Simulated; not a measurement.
# KNa2: the cost of one run

Method: DFT PBE, scalar-relativistic, plane waves, PAW.

## 1. The system as given

The structure is cubic, space group Fd-3m (No. 227). The conventional cell has a = 9.441 Å, b = 9.441 Å, c = 9.441 Å, α = 90.00°, β = 90.00°, γ = 90.00°. K (site symmetry -43m) has 4 Na at 2.04 Å as nearest neighbours. Around Na (site symmetry -3m) lie 2 K at 2.04 Å.

As a file:

```cif
data_structure
_symmetry_space_group_name_H-M 'P 1'
_symmetry_Int_Tables_number 1
_cell_length_a 6.6757
_cell_length_b 6.6757
_cell_length_c 6.6757
_cell_angle_alpha 60.000
_cell_angle_beta 60.000
_cell_angle_gamma 60.000
_cell_volume 210.37
loop_
_atom_site_label
_atom_site_type_symbol
_atom_site_fract_x
_atom_site_fract_y
_atom_site_fract_z
_atom_site_occupancy
K1 K 0.50000 0.50000 0.50000 1
K2 K 0.75000 0.75000 0.75000 1
Na1 Na 0.62500 0.62500 0.62500 1
Na2 Na 0.12500 0.62500 0.62500 1
Na3 Na 0.62500 0.62500 0.12500 1
Na4 Na 0.62500 0.12500 0.62500 1
```

This is candidate A: beta-cristobalite type (Fd-3m, No. 227).

(A quick probe on a coarse mesh, which set the mesh and smearing, is not shown.)

## 3. Rough relaxation on the coarse mesh (candidate A)

input.yaml

```yaml
crystal:
  lattice:
    - [0.0, 4.7204610752, 4.7204610752]
    - [4.7204610752, 0.0, 4.7204610752]
    - [4.7204610752, 4.7204610752, 0.0]
  atoms:
    - { symbol: K, position: [0.5, 0.5, 0.5] }
    - { symbol: K, position: [0.75, 0.75, 0.75] }
    - { symbol: Na, position: [0.625, 0.625, 0.625] }
    - { symbol: Na, position: [0.125, 0.625, 0.625] }
    - { symbol: Na, position: [0.625, 0.625, 0.125] }
    - { symbol: Na, position: [0.625, 0.125, 0.625] }
basis:
  ecutwfc: 420
kpoints:
  mp_grid: { grid: [4, 4, 4] }
hamiltonian:
  xc: pbe
scf:
  occupations: { method: gaussian, width: 0.1 }
  lower_state_search: "off"
output:
  forces: true
  stress: true
  eigenvalues: true
relax:
  adjacent_minimum: "off"
  f_tol: 0.04
  max_steps: 70
  cell: { stress_tol: 0.4 }
```

Started as:

```
dft run input.yaml --threads 1 --pin off --max-ram 2560MiB --backend cpu --events-out ev --progress --plain --runs-dir out
```

**Question.** How long does this run take on 1 thread of Arm Neoverse V1, shared host, and how much memory does it need?

About 3.2 min, with a peak of 0.97 GiB.
